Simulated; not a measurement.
# ClHZn: vertical and adiabatic energies of changing the electron count in Python

Aim: vertical and adiabatic energies of changing the electron count, for ClHZn, run from a script.

All numbers are computed with an electronic-structure code through its Python package. Level of theory: PBE0/def2-SVP.

## (1) The system

Bond lengths: Cl1–Zn2 2.091 Å, Zn2–H3 1.694 Å. Angles: Cl1–Zn2–H3 166.6°.

The script holds or builds the structure itself.

## (2) The script

Contents of clhzn.py:

```python
"""How ClHZn relaxes after losing an electron."""

import itertools

import dft as az
from ase.data import atomic_numbers, covalent_radii
import numpy as np

BASIS_SET = "def2-SVP"
XC = "PBE0"
CHARGE = 1


def main() -> None:
    geometry_ang = [
        ("Cl", (1.668, -0.5493, 0.8447)),
        ("Zn", (-0.1513, -0.1191, -0.0928)),
        ("H", (-1.5276, 0.6037, -0.7651)),
    ]
    clhzn = az.Crystal.molecule()
    for symbol, xyz in geometry_ang:
        clhzn = clhzn.atom(symbol, xyz)

    model = clhzn.calculation()
    model = model.basis(gaussian=BASIS_SET)
    model = model.functional(XC)
    symbols = [site.symbol for site in clhzn.cartesian_sites]
    start = np.array([site.position_ang for site in clhzn.cartesian_sites], dtype=float)
    report = model.relax(force_tolerance=0.01, max_steps=100).run().report
    end = np.array(report["positions_ang"])

    minimum = az.Crystal.molecule()
    for symbol, place in zip(symbols, end):
        minimum = minimum.atom(symbol, place.tolist())
    ion = (
        minimum.calculation()
        .basis(gaussian=BASIS_SET)
        .functional(XC)
        .charge(CHARGE)
        .spin("collinear", total=1)
    )
    vertical = ion.run().report
    settled = ion.relax(force_tolerance=0.01, max_steps=80).run().report
    print(f"vertical ionisation energy   {vertical['free_energy_ev'] - report['free_energy_ev']:.3f} eV")
    print(f"adiabatic, no zero point     {settled['free_energy_ev'] - report['free_energy_ev']:.3f} eV")
    print(f"relaxation energy of the ion {vertical['free_energy_ev'] - settled['free_energy_ev']:.3f} eV")
    ionised = np.array(settled["positions_ang"])
    # pairs closer than 1.2 times the sum of covalent radii, before or after
    radius = [covalent_radii[atomic_numbers[s]] for s in symbols]
    span = lambda where, i, j: np.linalg.norm(where[i] - where[j])
    bonded = [(i, j) for i, j in itertools.combinations(range(len(symbols)), 2) if min(span(end, i, j), span(ionised, i, j)) < 1.2 * (radius[i] + radius[j])]
    print("pair        before    after (A)")
    for i, j in bonded:
        print(f"{symbols[i]}{i}-{symbols[j]}{j}".ljust(10), f"{span(end, i, j):8.4f} {span(ionised, i, j):8.4f}")


if __name__ == "__main__":
    main()
```

## (3) Launch

Run with:

```
python clhzn.py
```

Log:

```text
vertical ionisation energy   11.305 eV
adiabatic, no zero point     11.097 eV
relaxation energy of the ion 0.209 eV
pair        before    after (A)
Cl0-Zn1      2.1101   2.2586
Zn1-H2       1.5261   1.5572
```

It took 2.6 min on 1 thread of Arm Neoverse V2, shared host; peak memory 0.26 GiB.

## (4) The runs side by side

The 3 runs, in the order started:

| run | kind of run | system | unpaired or total moment | energy (eV) | <S²> | SCF cycles in all | CPU time (s) |
| --- | --- | --- | --- | --- | --- | --- | --- |
| 1 | relaxation | ClHZn | not set | -60938.0062 | 0.00 | 56 | 6.5 |
| 2 | single point | ClHZn, charge +1 | 1 | -60926.7007 | 0.76 | 130 | 52 |
| 3 | relaxation | ClHZn, charge +1 | 1 | -60926.9096 | 0.76 | 252 | 99 |

Totals carry meaning only in balanced differences at one level of theory.

## (5) How the relaxation of run 1 went

Relaxation path:

```csv
step,energy from step 1 (eV),largest force component (eV/Å)
1,0.0000,1.5301
2,-0.1890,0.1370
3,-0.1934,0.0303
4,-0.1937,0.0089
```

Step 1 is the start.

Before: Bond lengths: Cl1–Zn2 2.091 Å, Zn2–H3 1.694 Å. Angles: Cl1–Zn2–H3 166.6°.

After: Bond lengths: Cl1–Zn2 2.110 Å, Zn2–H3 1.526 Å. Angles: Cl1–Zn2–H3 180.0°.

## (6) The relaxation of run 3, step by step

The steps of the relaxation:

```csv
step,E - E(step 1) (eV),largest force component (eV/Å)
1,0.0000,1.4195
2,-0.1602,0.5355
3,-0.2020,0.2675
4,-0.2082,0.0855
5,-0.2086,0.0151
6,-0.2088,0.0149
7,-0.2088,0.0013
```

Step 1 is the start.

Before: Bond lengths: Cl1–Zn2 2.110 Å, Zn2–H3 1.526 Å. Angles: Cl1–Zn2–H3 180.0°.

After: Bond lengths: Cl1–Zn2 2.259 Å, Zn2–H3 1.557 Å. Angles: Cl1–Zn2–H3 154.0°.

## (7) Results

| quantity | value |
| --- | --- |
| vertical ionisation energy | 11.305 eV |
| adiabatic ionisation energy, no zero point | 11.097 eV |
| runs compared | 3 |

What this shows: The ionisation energy is a difference of two total energies at the neutral geometry; letting the ion relax lowers it by 0.21 eV. The dearest, run 3, took some 15 times as long as run 1. Run 1: The relaxation took 3 moves; the largest shift is 0.157 Å, of atom 2 (Zn). Run 3: The relaxation took 6 moves; the largest shift is 0.277 Å, of atom 2 (Zn). The energies are electronic: no zero-point or thermal terms, and the basis set is short of its limit. The product may relax into another structure. The relaxation finds the nearest minimum, so the adiabatic value is an upper bound.
